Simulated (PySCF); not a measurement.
# B3LYP/aug-cc-pVDZ (density fitting with def2-universal-jkfit) run of B2AsH5 (SMILES B[AsH]B)

What is the vertical ionisation energy of B2AsH5 at B3LYP/aug-cc-pVDZ (density fitting with def2-universal-jkfit)? The job is set up through a Python script.

The results are computed with PySCF 2.14.0.

2 further runs of the same task are left out: 2 set aside as unsound or not needed.

### 1 The structure to begin with

B2AsH5: 8 atoms, total charge 0, spin state singlet. As SMILES, `B[AsH]B`. Geometry: a GFN2-xTB relaxation, a rough one for these elements and not checked as a minimum.

Bond lengths: B1–As2 1.936 Å, As2–B3 1.937 Å, B1–H4 1.172 Å, B1–H5 1.173 Å, As2–H6 1.508 Å, B3–H7 1.171 Å, B3–H8 1.173 Å. Angles: B1–As2–B3 95.3°, B1–As2–H6 101.5°, B3–As2–H6 103.0°, As2–B1–H4 119.7°, As2–B1–H5 121.4°, As2–B3–H7 122.5°, As2–B3–H8 118.7°, H4–B1–H5 118.7°, H7–B3–H8 118.6°.

### 2 The energy at B3LYP/aug-cc-pVDZ (density fitting with def2-universal-jkfit)

Contents of geometry.xyz:

```xyz
8

B     -1.345750     0.189430    -0.503590
As    -0.258030     0.024450     1.089140
B      1.334000    -0.563510     0.156460
H     -1.553640    -0.755850    -1.165360
H     -1.881040     1.196560    -0.775850
H      0.044040     1.469210     1.396960
H      2.316300     0.074030     0.124470
H      1.344120    -1.634330    -0.322220
```

Contents of job.py:

```python
from pyscf import gto, dft

mol = gto.M(
    atom='geometry.xyz',
    max_memory=1860,
    basis='aug-cc-pvdz',
    verbose=3,
    spin=0,
)

mf = dft.RKS(mol)
mf.xc = 'b3lyp'
mf = mf.density_fit(auxbasis='def2-universal-jkfit')
mf.grids.level = 4
mf.conv_tol = 1e-10
mf.kernel()
if not mf.converged:
    mf = mf.newton().run(mf.mo_coeff, mf.mo_occ)

etot = mf.e_tot
print(f'total energy: {etot:.8f} hartree')
```

Command:

```bash
OMP_NUM_THREADS=1 python job.py
```

Log:

```text
converged SCF energy = -2288.55681979707
total energy: -2288.55681980 hartree
```

Run time: 20 s. Hardware: 1 thread of Arm Neoverse V1, shared host; peak memory 0.51 GiB.

### 3 The doublet cation at the same level

Contents of calc.py:

```python
from pyscf import gto, dft

mol = gto.M(
    atom='''
B       -1.345750       0.189430      -0.503590
As      -0.258030       0.024450       1.089140
B        1.334000      -0.563510       0.156460
H       -1.553640      -0.755850      -1.165360
H       -1.881040       1.196560      -0.775850
H        0.044040       1.469210       1.396960
H        2.316300       0.074030       0.124470
H        1.344120      -1.634330      -0.322220
''',
    basis='aug-cc-pvdz',
    max_memory=1860,
    spin=1,
    verbose=3,
    charge=1,
)

ks = dft.UKS(mol)
ks.xc = 'b3lyp'
ks = ks.density_fit(auxbasis='def2-universal-jkfit')
ks.conv_tol = 1e-10
ks.grids.level = 4
ks.kernel()
if not ks.converged:
    ks = ks.newton().run(ks.mo_coeff, ks.mo_occ)

e_final = ks.e_tot
print('E = %.10f Eh' % e_final)
```

Command:

```bash
OMP_NUM_THREADS=1 python calc.py
```

Log:

```text
WARN: HOMO -0.302626944956775 >= LUMO -0.302626944956776

converged SCF energy = -2288.19194037822  <S^2> = 0.75383042  2S+1 = 2.0038268
E = -2288.1919403782 Eh
```

Wall time 44 s (1 thread of Arm Neoverse V1, shared host); peak memory 0.52 GiB.

### 4 Results

At B3LYP/aug-cc-pVDZ (density fitting with def2-universal-jkfit):

| quantity | value |
| --- | --- |
| singlet B2AsH5: total energy | -2288.55682 Eh |
| singlet B2AsH5: dipole moment | 0.33 D |
| singlet B2AsH5: HOMO energy | -7.59 eV |
| singlet B2AsH5: LUMO energy | -2.44 eV |
| singlet B2AsH5: HOMO–LUMO gap | 5.15 eV |
| doublet cation: total energy | -2288.19194 Eh |
| doublet cation: HOMO energy (highest over α and β) | -14.80 eV |
| doublet cation: LUMO energy (lowest over α and β) | -12.30 eV |
| doublet cation: ⟨S²⟩ | 0.754 |
| vertical ionisation energy (to the doublet cation) | 9.929 eV |

What this shows: Removing an electron at fixed nuclei costs 9.93 eV (229 kcal/mol). −ε(HOMO) before ionisation, 7.59 eV, is 2.34 eV below this ionisation energy. Mulliken charges (doublet cation) run from -1.83 on B3 to +1.00 on H8; in a basis this large or diffuse they mean little.
